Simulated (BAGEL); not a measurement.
# C2F5 (SMILES F[C](F)C(F)(F)F): UHF/cc-pVDZ (density fitting with cc-pvqz-jkfit)

Aim: the vertical ionisation energy of C2F5 at UHF/cc-pVDZ (density fitting with cc-pvqz-jkfit), from 2 runs. 

Program for the calculation: BAGEL 1.2.2.

## (1) The molecule

C2F5: 7 atoms, total charge 0, spin state doublet. SMILES: `F[C](F)C(F)(F)F`. The coordinates come from a PBE0-D4/def2-TZVP relaxation.

Bond lengths: F1–C2 1.312 Å, C2–F3 1.312 Å, C2–C4 1.514 Å, C4–F5 1.327 Å, C4–F6 1.327 Å, C4–F7 1.338 Å. Angles: F1–C2–F3 112.2°, F1–C2–C4 114.4°, F3–C2–C4 114.4°, C2–C4–F5 109.8°, C2–C4–F6 109.7°, C2–C4–F7 111.6°, F5–C4–F6 109.4°, F5–C4–F7 108.1°, F6–C4–F7 108.1°.

## (2) A single-point energy at UHF/cc-pVDZ (density fitting with cc-pvqz-jkfit)

Contents of hf.json:

```json
{ "bagel": [

{
  "title": "molecule",
  "basis": "cc-pvdz.json",
  "df_basis": "cc-pvqz-jkfit",
  "angstrom": true,
  "geometry": [
    { "atom": "F", "xyz": [       1.561030,      -0.846020,       0.512950 ] },
    { "atom": "C", "xyz": [       0.322010,      -0.468420,       0.723150 ] },
    { "atom": "F", "xyz": [      -0.464130,      -1.481230,       1.002660 ] },
    { "atom": "C", "xyz": [      -0.228340,       0.480800,      -0.320510 ] },
    { "atom": "F", "xyz": [       0.577960,       1.527090,      -0.444820 ] },
    { "atom": "F", "xyz": [      -1.434800,       0.896110,       0.043240 ] },
    { "atom": "F", "xyz": [      -0.333720,      -0.108340,      -1.516660 ] }
  ]
},

{ "title": "uhf", "nopen": 1 },

{ "title": "print", "file": "orbitals.molden", "orbitals": true }

]}
```

The basis set cc-pVDZ is read from a file made from the Basis Set Exchange's data (not shown).

Started as:

```console
BAGEL_NUM_THREADS=1 BAGEL hf.json > hf.out
```

The log of the run:

```text
* using 1 threads per process

  ===============================================================
  ===============================================================

  *** Geometry ***

  { "atom" : "F", "xyz" : [      2.949919,     -1.598746,      0.969335 ] },
  { "atom" : "C", "xyz" : [      0.608511,     -0.885186,      1.366555 ] },
  { "atom" : "F", "xyz" : [     -0.877079,     -2.799119,      1.894753 ] },
  { "atom" : "C", "xyz" : [     -0.431500,      0.908580,     -0.605676 ] },
  { "atom" : "F", "xyz" : [      1.092186,      2.885782,     -0.840588 ] },
  { "atom" : "F", "xyz" : [     -2.711379,      1.693402,      0.081712 ] },
  { "atom" : "F", "xyz" : [     -0.630639,     -0.204733,     -2.866072 ] },

  Number of auxiliary basis functions:      742

  Since a DF basis is specified, we compute 2- and 3-index integrals:
    o Being stored without compression. Storage requirement is 0.057 GB

  Number of basis functions:       98
  Number of electrons      :       57

    * METHOD: MOLECULE                             0.34

  *** Open-shell HF ***

  === Nuclear Repulsion ===
   346.1120023625

      * DIIS with orbital gradients will be used.

  === UHF iteration (cc-pvdz.json) ===
      0       -572.50901356          0.03738752           0.19
      1       -572.74182010          0.02820664           0.18
      2       -572.84012088          0.01705907           0.18
      3       -572.90477578          0.00098811           0.18
      4       -572.90571573          0.00030004           0.18
      5       -572.90582979          0.00013896           0.18
      6       -572.90587966          0.00004907           0.18
      7       -572.90588812          0.00002287           0.18
      8       -572.90589071          0.00000706           0.19
      9       -572.90589110          0.00000311           0.19
     10       -572.90589121          0.00000119           0.19
     11       -572.90589124          0.00000055           0.19
     12       -572.90589124          0.00000029           0.19
     13       -572.90589124          0.00000013           0.19
     14       -572.90589124          0.00000005           0.19
     15       -572.90589124          0.00000003           0.19
     16       -572.90589124          0.00000001           0.19
     17       -572.90589124          0.00000000           0.19
    * SCF iteration converged.

    * S^2 (UHF) is 0.7563

    * Permanent dipole moment:
           (   -0.048378,    -0.044304,    -0.256353) a.u.

    * METHOD: UHF                                  3.49

    * METHOD: PRINT                                0.01

  ===============================================================
```

It took 4.2 s on 1 thread of AMD EPYC 9R45 (Zen 5), shared host; peak memory 0.2 GiB.

## (3) The singlet cation

Contents of hf.json:

```json
{ "bagel": [

{
  "title": "molecule",
  "basis": "cc-pvdz.json",
  "df_basis": "cc-pvqz-jkfit",
  "angstrom": "true",
  "geometry": [
    { "atom": "F", "xyz": [    1.561030,   -0.846020,    0.512950 ] },
    { "atom": "C", "xyz": [    0.322010,   -0.468420,    0.723150 ] },
    { "atom": "F", "xyz": [   -0.464130,   -1.481230,    1.002660 ] },
    { "atom": "C", "xyz": [   -0.228340,    0.480800,   -0.320510 ] },
    { "atom": "F", "xyz": [    0.577960,    1.527090,   -0.444820 ] },
    { "atom": "F", "xyz": [   -1.434800,    0.896110,    0.043240 ] },
    { "atom": "F", "xyz": [   -0.333720,   -0.108340,   -1.516660 ] }
  ]
},
{ "title": "hf", "charge": 1 },
{ "title": "print", "file": "orbitals.molden", "orbitals": "true" }

]}
```

The basis set cc-pVDZ is read from a file made from the Basis Set Exchange's data (not shown).

Started as:

```console
BAGEL_NUM_THREADS=1 BAGEL hf.json > hf.out
```

The log of the run:

```text
* using 1 threads per process

  ===============================================================
  ===============================================================

  *** Geometry ***

  { "atom" : "F", "xyz" : [      2.949919,     -1.598746,      0.969335 ] },
  { "atom" : "C", "xyz" : [      0.608511,     -0.885186,      1.366555 ] },
  { "atom" : "F", "xyz" : [     -0.877079,     -2.799119,      1.894753 ] },
  { "atom" : "C", "xyz" : [     -0.431500,      0.908580,     -0.605676 ] },
  { "atom" : "F", "xyz" : [      1.092186,      2.885782,     -0.840588 ] },
  { "atom" : "F", "xyz" : [     -2.711379,      1.693402,      0.081712 ] },
  { "atom" : "F", "xyz" : [     -0.630639,     -0.204733,     -2.866072 ] },

  Number of auxiliary basis functions:      742

  Since a DF basis is specified, we compute 2- and 3-index integrals:
    o Being stored without compression. Storage requirement is 0.057 GB

  Number of basis functions:       98
  Number of electrons      :       57

    * METHOD: MOLECULE                             0.35

  *** RHF ***

  === Nuclear Repulsion ===
   346.1120023625

      * DIIS with orbital gradients will be used.

  === RHF iteration (cc-pvdz.json) ===
      0       -571.99500748          0.02368272           0.11
      1       -572.21180987          0.02016714           0.10
      2       -572.49881929          0.00133644           0.10
      3       -572.50198532          0.00066362           0.10
      4       -572.50259191          0.00019476           0.10
      5       -572.50267970          0.00005608           0.10
      6       -572.50268966          0.00002104           0.10
      7       -572.50269122          0.00000827           0.10
      8       -572.50269147          0.00000332           0.10
      9       -572.50269151          0.00000119           0.10
     10       -572.50269151          0.00000053           0.10
     11       -572.50269151          0.00000020           0.10
     12       -572.50269151          0.00000007           0.10
     13       -572.50269151          0.00000004           0.10
     14       -572.50269151          0.00000001           0.10
     15       -572.50269151          0.00000001           0.10
    * SCF iteration converged.

    * Permanent dipole moment:
           (   -0.539293,     0.682600,    -1.342436) a.u.

    * METHOD: HF                                   1.78

    * METHOD: PRINT                                0.01

  ===============================================================
```

Run time: 2.3 s. Hardware: 1 thread of AMD EPYC 9R45 (Zen 5), shared host; peak memory 0.2 GiB.

## (4) Summary of results

At UHF/cc-pVDZ (density fitting with cc-pvqz-jkfit):

```
                                          quantity          value
                        doublet C2F5: total energy  -572.90589 Eh
                       doublet C2F5: dipole moment         0.67 D
                                doublet C2F5: ⟨S²⟩          0.756
                      singlet cation: total energy  -572.50269 Eh
                       singlet cation: HOMO energy      -24.29 eV
                       singlet cation: LUMO energy       -9.22 eV
                     singlet cation: HOMO–LUMO gap       15.08 eV
vertical ionisation energy (to the singlet cation)      10.972 eV
```

In words: Removing an electron at fixed nuclei costs 10.97 eV (1059 kJ/mol). Only the singlet of the ionised species was computed; a triplet could lie lower.
